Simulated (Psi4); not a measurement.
# HF/def2-TZVP (core potential, sweep point 3) run of HI (hydrogen iodide)

Aim: the vertical electron affinity of HI (hydrogen iodide) at HF/def2-TZVP (core potential, sweep point 3), from 2 runs. 

Program for the calculation: Psi4 1.11.

### 1 The structure to begin with

HI: 2 atoms, total charge 0, spin state singlet. SMILES: `I`. The shape is that of a PBE0-D4/def2-TZVP optimisation.

Bond lengths: I1–H2 1.610 Å.

### 2 The energy at HF/def2-TZVP (core potential, sweep point 3)

Input file hi.inp:

```
memory 1600 MB

molecule system {
  0 1
  I     -0.683900     0.245800    -0.346200
  H      0.683900    -0.245800     0.346200
  symmetry c1
}

set globals {
  puream true
  scf_type pk
}

energy('scf/def2-TZVP')
```

The run is started by

```bash
$ psi4 -n 1 hi.inp hi.out
```

hi.out:

```text
[...]
    !!!  WARNING: ECP capability is in beta. Please check occupations closely.  !!!
[...]
  Running in c1 symmetry.
[...]
  Nuclear repulsion =    8.217251164594737
[...]
  Multiplicity = 1
[...]
  Nalpha       = 13
  Nbeta        = 13
[...]
    Number of basis functions: 56
[...]
   @RHF iter   1:  -297.15543420361371   -2.97523e+00   9.09041e-03 DIIS/ADIIS
[...]
   @RHF iter   7:  -297.24199992111716   -7.05533e-08   6.26704e-07 DIIS
[...]
    Orbital Energies [Eh]
    ---------------------
    Doubly Occupied:
       1A     -7.747962     2A     -5.602182     3A     -5.593109
       4A     -5.593109     5A     -2.298873     6A     -2.293351
       7A     -2.293351     8A     -2.283514     9A     -2.283514
      10A     -0.915077    11A     -0.531899    12A     -0.386630
      13A     -0.386630
[...]
  @RHF Final Energy:  -297.24199992111716
   => Energetics <=
    Nuclear Repulsion Energy =              8.2172511645947370
    One-Electron Energy =                -534.5001024678266504
    Two-Electron Energy =                 229.0408513821147380
    Total Energy =                       -297.2419999211172126
[...]
 Multipole Moments:
 ------------------------------------------------------------------------------------
     Multipole            Electronic (a.u.)      Nuclear  (a.u.)        Total (a.u.)
 ------------------------------------------------------------------------------------
 L = 1.  Multiply by 2.5417464519 to convert [e a0] to [Debye]
 Dipole X            :          0.0000000           -0.0000000            0.0000000
 Dipole Y            :          0.0000000            0.0000000            0.0000000
 Dipole Z            :         -2.1980068            2.4191337            0.2211269
 Magnitude           :                                                    0.2211269
[...]
```

Wall time 1.9 s (1 thread of AMD EPYC 9R45 (Zen 5), shared host); peak memory 0.21 GiB.

### 3 The doublet anion at the same level

Input file input.inp:

```
memory 1.6 GB

molecule {
  -1 2
  I     -0.683900     0.245800    -0.346200
  H      0.683900    -0.245800     0.346200
  symmetry c1
}

set basis def2-TZVP
set reference uhf
set puream true
set scf_type pk
set maxiter 150

e_tot = energy("scf")
```

The run is started by

```bash
$ psi4 -n 1 input.inp input.out
```

input.out:

```text
[...]
    !!!  WARNING: ECP capability is in beta. Please check occupations closely.  !!!
[...]
  Running in c1 symmetry.
[...]
  Nuclear repulsion =    8.217251164594737
[...]
  Multiplicity = 2
[...]
  Nalpha       = 14
  Nbeta        = 13
[...]
    Number of basis functions: 56
[...]
   @UHF iter   1:  -296.99280726373240   -2.81261e+00   1.11561e-02 DIIS/ADIIS
[...]
   @UHF iter  10:  -297.17283093518955   -1.17360e-08   2.43432e-07 DIIS
[...]
   @S^2 Observed:                7.625656628E-01
[...]
    Orbital Energies [Eh]
    ---------------------
    Alpha Occupied:
       1A     -7.490685     2A     -5.342634     3A     -5.336427
       4A     -5.336427     5A     -2.040178     6A     -2.034210
       7A     -2.034210     8A     -2.028643     9A     -2.028643
      10A     -0.675849    11A     -0.317004    12A     -0.155196
      13A     -0.155196    14A      0.048971
    Alpha Virtual:
      15A      0.426865    16A      0.457160    17A      0.457160
      18A      0.504763    19A      0.560894    20A      0.560894
      21A      0.573633    22A      0.573633    23A      0.766992
      24A      0.850580    25A      1.303710    26A      1.303710
[...]
  @UHF Final Energy:  -297.17283093518955
   => Energetics <=
    Nuclear Repulsion Energy =              8.2172511645947370
    One-Electron Energy =                -541.0255274194742015
    Two-Electron Energy =                 235.6354453196899499
    Total Energy =                       -297.1728309351895518
  UHF NO Occupations:
  HONO-2 :   12  A 1.9998135
  HONO-1 :   13  A 1.9941502
[...]
 Multipole Moments:
 ------------------------------------------------------------------------------------
     Multipole            Electronic (a.u.)      Nuclear  (a.u.)        Total (a.u.)
 ------------------------------------------------------------------------------------
 L = 1.  Multiply by 2.5417464519 to convert [e a0] to [Debye]
 Dipole X            :          0.0000001           -0.0000000            0.0000001
 Dipole Y            :          0.0000000            0.0000000            0.0000000
 Dipole Z            :         -2.7498736            2.4191337           -0.3307398
 Magnitude           :                                                    0.3307398
[...]
```

Wall time 1.9 s (1 thread of AMD EPYC 9R45 (Zen 5), shared host); peak memory 0.21 GiB.

### 4 Results

At HF/def2-TZVP (core potential, sweep point 3):

```
                                         quantity          value
                         singlet HI: total energy  -297.24200 Eh
                        singlet HI: dipole moment         0.56 D
                          singlet HI: HOMO energy      -10.52 eV
                          singlet HI: LUMO energy        2.38 eV
                        singlet HI: HOMO–LUMO gap       12.90 eV
                      doublet anion: total energy  -297.17283 Eh
doublet anion: HOMO energy (highest over α and β)        1.33 eV
 doublet anion: LUMO energy (lowest over α and β)        9.45 eV
                              doublet anion: ⟨S²⟩          0.763
vertical electron affinity (to the doublet anion)      -1.882 eV
```

**Reading.** The anion lies 1.88 eV (43 kcal/mol) above the neutral: the electron isn't bound at this level, and such a value depends on the basis. Without diffuse functions anions come out too high. Hartree–Fock misses the correlation that binds many anions. The HOMO (doublet anion) lies at positive energy, 1.33 eV: the electron is unbound at this level or held by a compact basis; values depend on the basis.
